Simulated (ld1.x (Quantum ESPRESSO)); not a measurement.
# Th, TM semilocal: a sweep of the radius of the model core, part 2 of 3

One potential is built and tested. Then the radius of the model core is changed, to learn what it costs or gains.

ld1.x (Quantum ESPRESSO) 7.5; first potential PBEsol, scalar-relativistic. The steps go on from the part before.

## 3. Testing the new file in other configurations

Th.test.in reads:

```
 &input
   title='Th', zed=90., rel=1, dft='PBESOL', iswitch=2,
   config='[Rn] 5f0 6d2 7s2 7p0'
 /
 &test
   file_pseudo='Th.pp', nconf=8,
   configts(1)='5f0 6p6 6d2 7s2 7p0',
   configts(2)='5f0 6p6 6d2 7s1 7p0',
   configts(3)='5f0 6p6 6d2 7s0 7p0',
   configts(4)='5f0 6p6 6d1 7s0 7p0',
   configts(5)='5f0 6p6 6d3 7s1 7p0',
   configts(6)='5f0 6p6 6d2.5 7s1.5 7p0',
   configts(7)='5f0 6p6 6d2 7s0 7p2',
   configts(8)='5f0 6p6 6d2 7s0 7p1'
 /
```

Started as:

```sh
$ ld1.x < Th.test.in > Th.test.out
```

Th.test.out, the pseudopotential blocks, each with the warnings that came before it:

```text
     Warning: n=3, l=1 expected 1 nodes, found 0
     ---------------------- Testing the pseudopotential ----------------------

     Th
     scalar relativistic calculation

     atomic number is 90.00   valence charge is 10.00
     dft =PBESOL   lsd =0 sic =0 latt =0  beta=0.20 tr2=1.0E-14
     mesh =1289 r(mesh) =  99.50325 xmin = -7.00 dx = 0.01250

     n l     nl             e AE (Ry)        e PS (Ry)    De AE-PS (Ry)
     4 3     5F   1( 0.00)       -0.28212       -0.28212       -0.00000
     2 1     6P   1( 6.00)       -1.71611       -1.71612        0.00001
     3 2     6D   1( 2.00)       -0.22803       -0.22803        0.00000
     1 0     7S   1( 2.00)       -0.32688       -0.32688       -0.00000
     3 1     7P   1( 0.00)       -0.09028       -0.09028        0.00000

     eps = 8.6E-15  iter = 16

     Etot =  -52882.097885 Ry,  -26441.048942 Ha, -719497.595521 eV
     Etotps =  -117.819081 Ry,     -58.909541 Ha,   -1603.010264 eV

     Ekin =      12.753597 Ry,       6.376799 Ha,     173.521530 eV
     Encl =     -98.728323 Ry,     -49.364162 Ha,   -1343.267268 eV
     Ehrt =      35.966008 Ry,      17.983004 Ha,     489.342464 eV
     Ecxc =     -80.522380 Ry,     -40.261190 Ha,   -1095.562785 eV
     (Ecc =     -71.794715 Ry,     -35.897357 Ha,    -976.816855 eV)
     Epseu=      12.712016 Ry,       6.356008 Ha,     172.955795 eV

     ---------------------- End of pseudopotential test ----------------------

     ---------------------- Testing the pseudopotential ----------------------

     Th
     scalar relativistic calculation

     atomic number is 90.00   valence charge is 10.00
     dft =PBESOL   lsd =0 sic =0 latt =0  beta=0.20 tr2=1.0E-14
     mesh =1289 r(mesh) =  99.50325 xmin = -7.00 dx = 0.01250

     n l     nl             e AE (Ry)        e PS (Ry)    De AE-PS (Ry)
     4 3     5F   1( 0.00)       -0.72288       -0.71684       -0.00604  !
     2 1     6P   1( 6.00)       -2.15822       -2.15405       -0.00417
     3 2     6D   1( 2.00)       -0.63815       -0.63673       -0.00142
     1 0     7S   1( 1.00)       -0.69856       -0.69857        0.00001
     3 1     7P   1( 0.00)       -0.40172       -0.40172        0.00000

     eps = 4.5E-15  iter = 17

     Etot =  -52881.588510 Ry,  -26440.794255 Ha, -719490.665122 eV
     Etotps =  -117.309575 Ry,     -58.654787 Ha,   -1596.078076 eV
     dEtot_ae =       0.509375 Ry
     dEtot_ps =       0.509506 Ry,   Delta E=      -0.000131 Ry

     Ekin =      12.910889 Ry,       6.455445 Ha,     175.661598 eV
     Encl =     -94.356202 Ry,     -47.178101 Ha,   -1283.781529 eV
     Ehrt =      31.865588 Ry,      15.932794 Ha,     433.553408 eV
     Ecxc =     -80.214830 Ry,     -40.107415 Ha,   -1091.378364 eV
     (Ecc =     -71.794715 Ry,     -35.897357 Ha,    -976.816855 eV)
     Epseu=      12.484980 Ry,       6.242490 Ha,     169.866811 eV

     ---------------------- End of pseudopotential test ----------------------

     ---------------------- Testing the pseudopotential ----------------------

     Th
     scalar relativistic calculation

     atomic number is 90.00   valence charge is 10.00
     dft =PBESOL   lsd =0 sic =0 latt =0  beta=0.20 tr2=1.0E-14
     mesh =1289 r(mesh) =  99.50325 xmin = -7.00 dx = 0.01250

     n l     nl             e AE (Ry)        e PS (Ry)    De AE-PS (Ry)
     4 3     5F   1( 0.00)       -1.22500       -1.21467       -0.01033  !
     2 1     6P   1( 6.00)       -2.66000       -2.65351       -0.00649  !
     3 2     6D   1( 2.00)       -1.09488       -1.09334       -0.00154
     1 0     7S   1( 0.00)       -1.09973       -1.10210        0.00237
     3 1     7P   1( 0.00)       -0.74622       -0.74622        0.00000

     eps = 6.4E-15  iter = 19

     Etot =  -52880.691621 Ry,  -26440.345811 Ha, -719478.462327 eV
     Etotps =  -116.411630 Ry,     -58.205815 Ha,   -1583.860911 eV
     dEtot_ae =       1.406264 Ry
     dEtot_ps =       1.407451 Ry,   Delta E=      -0.001188 Ry

     Ekin =      13.077941 Ry,       6.538970 Ha,     177.934449 eV
     Encl =     -89.280259 Ry,     -44.640129 Ha,   -1214.719800 eV
     Ehrt =      27.647339 Ry,      13.823670 Ha,     376.161213 eV
     Ecxc =     -79.876099 Ry,     -39.938049 Ha,   -1086.769686 eV
     (Ecc =     -71.794715 Ry,     -35.897357 Ha,    -976.816855 eV)
     Epseu=      12.019447 Ry,       6.009724 Ha,     163.532913 eV

     ---------------------- End of pseudopotential test ----------------------

     ---------------------- Testing the pseudopotential ----------------------

     Th
     scalar relativistic calculation

     atomic number is 90.00   valence charge is 10.00
     dft =PBESOL   lsd =0 sic =0 latt =0  beta=0.20 tr2=1.0E-14
     mesh =1289 r(mesh) =  99.50325 xmin = -7.00 dx = 0.01250

     n l     nl             e AE (Ry)        e PS (Ry)    De AE-PS (Ry)
     4 3     5F   1( 0.00)       -1.90608       -1.89369       -0.01239  !
     2 1     6P   1( 6.00)       -3.32703       -3.32043       -0.00660  !
     3 2     6D   1( 1.00)       -1.67991       -1.67876       -0.00115
     1 0     7S   1( 0.00)       -1.59958       -1.60811        0.00853  !
     3 1     7P   1( 0.00)       -1.17840       -1.17840        0.00000

     eps = 7.3E-15  iter = 12

     Etot =  -52879.309057 Ry,  -26439.654528 Ha, -719459.651583 eV
     Etotps =  -115.030456 Ry,     -57.515228 Ha,   -1565.069083 eV
     dEtot_ae =       2.788828 Ry
     dEtot_ps =       2.788625 Ry,   Delta E=       0.000203 Ry

     Ekin =      12.032057 Ry,       6.016028 Ha,     163.704474 eV
     Encl =     -82.349180 Ry,     -41.174590 Ha,   -1120.417677 eV
     Ehrt =      22.603981 Ry,      11.301990 Ha,     307.542824 eV
     Ecxc =     -79.308702 Ry,     -39.654351 Ha,   -1079.049858 eV
     (Ecc =     -71.794715 Ry,     -35.897357 Ha,    -976.816855 eV)
     Epseu=      11.991389 Ry,       5.995694 Ha,     163.151154 eV

     ---------------------- End of pseudopotential test ----------------------

     ---------------------- Testing the pseudopotential ----------------------

     Th
     scalar relativistic calculation

     atomic number is 90.00   valence charge is 10.00
     dft =PBESOL   lsd =0 sic =0 latt =0  beta=0.20 tr2=1.0E-14
     mesh =1289 r(mesh) =  99.50325 xmin = -7.00 dx = 0.01250

     n l     nl             e AE (Ry)        e PS (Ry)    De AE-PS (Ry)
     4 3     5F   1( 0.00)       -0.21103       -0.20839       -0.00264
     2 1     6P   1( 6.00)       -1.64816       -1.64623       -0.00193
     3 2     6D   1( 3.00)       -0.18632       -0.18629       -0.00004
     1 0     7S   1( 1.00)       -0.29872       -0.29975        0.00103
     3 1     7P   1( 0.00)       -0.07766       -0.07766        0.00000

     eps = 3.7E-15  iter = 24

     Etot =  -52881.992301 Ry,  -26440.996151 Ha, -719496.158984 eV
     Etotps =  -117.712678 Ry,     -58.856339 Ha,   -1601.562575 eV
     dEtot_ae =       0.105584 Ry
     dEtot_ps =       0.106403 Ry,   Delta E=      -0.000820 Ry

     Ekin =      13.511692 Ry,       6.755846 Ha,     183.835931 eV
     Encl =     -99.450751 Ry,     -49.725376 Ha,   -1353.096405 eV
     Ehrt =      36.559502 Ry,      18.279751 Ha,     497.417367 eV
     Ecxc =     -80.617648 Ry,     -40.308824 Ha,   -1096.858984 eV
     (Ecc =     -71.794715 Ry,     -35.897357 Ha,    -976.816855 eV)
     Epseu=      12.284528 Ry,       6.142264 Ha,     167.139517 eV

     ---------------------- End of pseudopotential test ----------------------

     ---------------------- Testing the pseudopotential ----------------------

     Th
     scalar relativistic calculation

     atomic number is 90.00   valence charge is 10.00
     dft =PBESOL   lsd =0 sic =0 latt =0  beta=0.20 tr2=1.0E-14
     mesh =1289 r(mesh) =  99.50325 xmin = -7.00 dx = 0.01250

     n l     nl             e AE (Ry)        e PS (Ry)    De AE-PS (Ry)
     4 3     5F   1( 0.00)       -0.24523       -0.24400       -0.00124
     2 1     6P   1( 6.00)       -1.68096       -1.68003       -0.00093
     3 2     6D   1( 2.50)       -0.20638       -0.20634       -0.00004
     1 0     7S   1( 1.50)       -0.31235       -0.31286        0.00051
     3 1     7P   1( 0.00)       -0.08366       -0.08366        0.00000

     eps = 2.1E-16  iter = 25

     Etot =  -52882.046789 Ry,  -26441.023394 Ha, -719496.900325 eV
     Etotps =  -117.767708 Ry,     -58.883854 Ha,   -1602.311291 eV
     dEtot_ae =       0.051096 Ry
     dEtot_ps =       0.051374 Ry,   Delta E=      -0.000278 Ry

     Ekin =      13.145453 Ry,       6.572727 Ha,     178.853004 eV
     Encl =     -99.099565 Ry,     -49.549783 Ha,   -1348.318276 eV
     Ehrt =      36.270875 Ry,      18.135437 Ha,     493.490389 eV
     Ecxc =     -80.570690 Ry,     -40.285345 Ha,   -1096.220078 eV
     (Ecc =     -71.794715 Ry,     -35.897357 Ha,    -976.816855 eV)
     Epseu=      12.486219 Ry,       6.243110 Ha,     169.883670 eV

     ---------------------- End of pseudopotential test ----------------------

     BEWARE! Errors in PS-KS equations
     Warning: n=1, l=0 expected 0 nodes, found 1
     Warning: n=2, l=1 expected 0 nodes, found 1
     Warning: n=4, l=3 expected 0 nodes, found 1
     ---------------------- Testing the pseudopotential ----------------------

     Th
     scalar relativistic calculation

     atomic number is 90.00   valence charge is 10.00
     dft =PBESOL   lsd =0 sic =0 latt =0  beta=0.20 tr2=1.0E-14
     mesh =1289 r(mesh) =  99.50325 xmin = -7.00 dx = 0.01250

     n l     nl             e AE (Ry)        e PS (Ry)    De AE-PS (Ry)
     4 3     5F   1( 0.00)       -0.46542       -0.46542        0.00000
     2 1     6P   1( 6.00)       -1.90031       -0.00000       -1.90031  !
     3 2     6D   1( 2.00)       -0.37045       -0.00000       -0.37045  !
     1 0     7S   1( 0.00)       -0.43516       -0.43516        0.00000
     3 1     7P   1( 2.00)       -0.17522       -0.05631       -0.11892  !

     eps = 6.1E-15  iter = 62

     Etot =  -52881.600988 Ry,  -26440.800494 Ha, -719490.834894 eV
     Etotps =   -83.018814 Ry,     -41.509407 Ha,   -1129.528511 eV
     dEtot_ae =       0.496897 Ry
     dEtot_ps =      34.800267 Ry,   Delta E=     -34.303370 Ry

     Ekin =      20.033976 Ry,      10.016988 Ha,     272.576128 eV
     Encl =     -53.392641 Ry,     -26.696321 Ha,    -726.443895 eV
     Ehrt =      11.709379 Ry,       5.854690 Ha,     159.314224 eV
     Ecxc =     -76.598132 Ry,     -38.299066 Ha,   -1042.170676 eV
     (Ecc =     -71.794715 Ry,     -35.897357 Ha,    -976.816855 eV)
     Epseu=      15.228604 Ry,       7.614302 Ha,     207.195709 eV

     ---------------------- End of pseudopotential test ----------------------

     BEWARE! Errors in PS-KS equations
     ---------------------- Testing the pseudopotential ----------------------

     Th
     scalar relativistic calculation

     atomic number is 90.00   valence charge is 10.00
     dft =PBESOL   lsd =0 sic =0 latt =0  beta=0.20 tr2=1.0E-14
     mesh =1289 r(mesh) =  99.50325 xmin = -7.00 dx = 0.01250

     n l     nl             e AE (Ry)        e PS (Ry)    De AE-PS (Ry)
     4 3     5F   1( 0.00)       -0.81424       -1.05851        0.24427  !
     2 1     6P   1( 6.00)       -2.24938       -2.65351        0.40413  !
     3 2     6D   1( 2.00)       -0.70830       -1.09334        0.38504  !
     1 0     7S   1( 0.00)       -0.75284       -0.47418       -0.27866  !
     3 1     7P   1( 1.00)       -0.45247       -0.45247        0.00000

     eps = 1.4E-15  iter = 28

     Etot =  -52881.289821 Ry,  -26440.644911 Ha, -719486.601259 eV
     Etotps =  -116.864096 Ry,     -58.432048 Ha,   -1590.017030 eV
     dEtot_ae =       0.808063 Ry
     dEtot_ps =       0.954985 Ry,   Delta E=      -0.146922 Ry

     Ekin =      12.625474 Ry,       6.312737 Ha,     171.778329 eV
     Encl =     -89.280258 Ry,     -44.640129 Ha,   -1214.719798 eV
     Ehrt =      27.647339 Ry,      13.823670 Ha,     376.161211 eV
     Ecxc =     -79.876099 Ry,     -39.938049 Ha,   -1086.769686 eV
     (Ecc =     -71.794715 Ry,     -35.897357 Ha,    -976.816855 eV)
     Epseu=      12.019448 Ry,       6.009724 Ha,     163.532915 eV

     ---------------------- End of pseudopotential test ----------------------
```

2 tests gave no usable energy difference (5f0 6p6 6d2 7s0 7p2; 5f0 6p6 6d2 7s0 7p1).

Excitation and ionisation energies from 5f0 6p6 6d2 7s2 7p0, with the error of the potential. The frozen-core shift comes from a second all-electron run, not shown, with the core orbitals held at their reference shape; it is that run's ΔE less the relaxed one.

| valence configuration | charge | ΔE all-electron (eV) | error AE − PS (meV) | frozen-core shift (meV) |
| --- | --- | --- | --- | --- |
| 5f0 6p6 6d2 7s1 7p0 | +1 | 6.930 | -1.8 | +2.2 |
| 5f0 6p6 6d2 7s0 7p0 | +2 | 19.133 | -16 | +6.9 |
| 5f0 6p6 6d1 7s0 7p0 | +3 | 37.944 | +2.8 | +21 |
| 5f0 6p6 6d3 7s1 7p0 | 0 | 1.437 | -11 | +4.8 |
| 5f0 6p6 6d2.5 7s1.5 7p0 | 0 | 0.695 | -3.8 | +2.2 |

(Part 2 of 3 ends here.)

Run times: 5 timed runs behind this needed 2 to 3.8 s of wall time each (median 2.1 s), on one thread (processor not recorded).
